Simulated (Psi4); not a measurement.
# MN15/pcseg-0 (sweep point 1) run of SiH3Br (SiBrH3)

Aim: the vertical ionisation energy of SiH3Br (SiBrH3) at MN15/pcseg-0 (sweep point 1), from 2 runs. 

The calculation is run with Psi4 1.11.

## 1. The molecule

SiH3Br: 5 atoms, total charge 0, spin state singlet. SMILES: `[H][Si]([H])([H])Br`. Geometry: relaxed at GFN2-xTB.

Bond lengths: Si1–Br2 2.210 Å, Si1–H3 1.454 Å, Si1–H4 1.454 Å, Si1–H5 1.453 Å. Angles: Br2–Si1–H3 105.6°, Br2–Si1–H4 105.6°, Br2–Si1–H5 105.7°, H3–Si1–H4 113.0°, H3–Si1–H5 113.0°, H4–Si1–H5 113.0°.

## 2. A single-point energy at MN15/pcseg-0 (sweep point 1)

Input file brh3si.in:

```
memory 1600 mb

molecule {
  0 1
  Si    -0.00315584     0.00355269    -0.39196699
  Br     0.02486880    -0.03732209     3.78478128
  H      2.63817105     0.02059801    -1.14600551
  H     -1.33773712     2.29749123    -1.09999068
  H     -1.32214688    -2.28433873    -1.14683699
  units au
  symmetry c1
}

set puream true
set scf_type pk
set dft_radial_points 99
set dft_spherical_points 590

e, wfn = energy('mn15/pcseg-0', return_wfn=True)
```

Started as:

```bash
psi4 brh3si.in brh3si.out -n 1
```

brh3si.out, cut to the lines that bear on the results:

```text
[...]
  Running in c1 symmetry.
[...]
  Nuclear repulsion =  152.061548387040659
[...]
  Multiplicity = 1
[...]
  Nalpha       = 26
  Nbeta        = 26
[...]
    Number of basis functions: 41
[...]
   @RKS iter   1: -2862.30709476115544   -1.34187e+00   1.35387e-02 DIIS/ADIIS
[...]
   @RKS iter   7: -2862.43456404008612   -1.21536e-08   2.40422e-07 DIIS
[...]
    Orbital Energies [Eh]
    ---------------------
    Doubly Occupied:
       1A   -479.520425     2A    -65.272716     3A    -60.609916
       4A    -55.807739     5A    -55.802581     6A    -55.802580
       7A     -8.132247     8A     -6.356791     9A     -6.340370
      10A     -6.340366    11A     -5.168073    12A     -3.757889
      13A     -3.752138    14A     -3.752138    15A     -2.626460
      16A     -2.621737    17A     -2.621733    18A     -2.608938
      19A     -2.608938    20A     -0.810811    21A     -0.606828
      22A     -0.444573    23A     -0.444538    24A     -0.399261
      25A     -0.327289    26A     -0.327261
[...]
  @RKS Final Energy: -2862.43456404008612
   => Energetics <=
    Nuclear Repulsion Energy =            152.0615483870406592
    One-Electron Energy =               -4284.3165742422397670
    Two-Electron Energy =                1334.7618618089265965
    DFT Exchange-Correlation Energy =     -64.9413999938131496
    Empirical Dispersion Energy =           0.0000000000000000
    VV10 Nonlocal Energy =                  0.0000000000000000
    Total Energy =                      -2862.4345640400861157
[...]
 Multipole Moments:
 ------------------------------------------------------------------------------------
     Multipole            Electronic (a.u.)      Nuclear  (a.u.)        Total (a.u.)
 ------------------------------------------------------------------------------------
 L = 1.  Multiply by 2.5417464519 to convert [e a0] to [Debye]
 Dipole X            :          0.0649552           -0.0718287           -0.0068734
 Dipole Y            :         -0.0983492            0.1075018            0.0091526
 Dipole Z            :          9.9501257          -10.9102759           -0.9601502
 Magnitude           :                                                    0.9602185
[...]
```

It took 9 s on 1 thread of Intel Xeon Platinum 8259CL at 2.50GHz (Skylake/Cascade Lake), shared host; peak memory 0.81 GiB.

## 3. The doublet cation, same level

Input file calc.in:

```
memory 1600 mb

molecule {
  1 2
  Si    -0.00315584     0.00355269    -0.39196699
  Br     0.02486880    -0.03732209     3.78478128
  H      2.63817105     0.02059801    -1.14600551
  H     -1.33773712     2.29749123    -1.09999068
  H     -1.32214688    -2.28433873    -1.14683699
  units bohr
  symmetry c1
}

set basis pcseg-0
set reference uks
set puream true
set scf_type pk
set dft_radial_points 99
set dft_spherical_points 590
set maxiter 150

result, w = energy("mn15", return_wfn=True)
print_variables()
```

Started as:

```bash
psi4 -i calc.in -o calc.out -n 1
```

calc.out, cut to the lines that bear on the results:

```text
[...]
  Running in c1 symmetry.
[...]
  Nuclear repulsion =  152.061548387040659
[...]
  Multiplicity = 2
[...]
  Nalpha       = 26
  Nbeta        = 25
[...]
    Number of basis functions: 41
[...]
   @UKS iter   1: -2861.96717173820070   -1.00195e+00   1.03545e-02 DIIS/ADIIS
[...]
   @UKS iter   9: -2862.03356137523224   -7.92625e-09   4.55037e-07 DIIS
[...]
   @S^2 Observed:                7.515214833E-01
[...]
    Orbital Energies [Eh]
    ---------------------
    Alpha Occupied:
       1A   -479.874835     2A    -65.499983     3A    -60.965005
       4A    -56.162104     5A    -56.158340     6A    -56.153843
       7A     -8.484128     8A     -6.708407     9A     -6.699372
      10A     -6.684675    11A     -5.398361    12A     -3.989950
      13A     -3.981494    14A     -3.979955    15A     -2.979920
      16A     -2.978973    17A     -2.967544    18A     -2.961083
      19A     -2.958887    20A     -1.143467    21A     -0.846874
      22A     -0.708334    23A     -0.683320    24A     -0.678069
      25A     -0.637774    26A     -0.612217
    Alpha Virtual:
[...]
  @UKS Final Energy: -2862.03356137523224
   => Energetics <=
    Nuclear Repulsion Energy =            152.0615483870406592
    One-Electron Energy =               -4268.3949874130194075
    Two-Electron Energy =                1319.0418100057870561
    DFT Exchange-Correlation Energy =     -64.7419323550403902
    Empirical Dispersion Energy =           0.0000000000000000
    VV10 Nonlocal Energy =                  0.0000000000000000
    Total Energy =                      -2862.0335613752322388
[...]
 Multipole Moments:
 ------------------------------------------------------------------------------------
     Multipole            Electronic (a.u.)      Nuclear  (a.u.)        Total (a.u.)
 ------------------------------------------------------------------------------------
 L = 1.  Multiply by 2.5417464519 to convert [e a0] to [Debye]
 Dipole X            :          0.1495208           -0.0718287            0.0776921
 Dipole Y            :         -0.0457960            0.1075018            0.0617058
 Dipole Z            :          9.4973928          -10.9102759           -1.4128831
 Magnitude           :                                                    1.4163623
[...]
```

It took 15 s on 1 thread of Intel Xeon Platinum 8259CL at 2.50GHz (Skylake/Cascade Lake), shared host; peak memory 0.81 GiB.

## 4. Results

At MN15/pcseg-0 (sweep point 1):

| quantity | value |
| --- | --- |
| singlet SiH3Br: total energy | -2862.43456 Eh |
| singlet SiH3Br: dipole moment | 2.44 D |
| singlet SiH3Br: HOMO energy | -8.91 eV |
| singlet SiH3Br: LUMO energy | 0.12 eV |
| singlet SiH3Br: HOMO–LUMO gap | 9.03 eV |
| doublet cation: total energy | -2862.03356 Eh |
| doublet cation: HOMO energy (highest over α and β) | -16.37 eV |
| doublet cation: LUMO energy (lowest over α and β) | -12.87 eV |
| doublet cation: ⟨S²⟩ | 0.752 |
| vertical ionisation energy (to the doublet cation) | 10.912 eV |

What this shows: Removing an electron at fixed nuclei costs 10.91 eV (1053 kJ/mol). The negative HOMO energy of the first species, 8.91 eV, lies 2.01 eV below that difference.
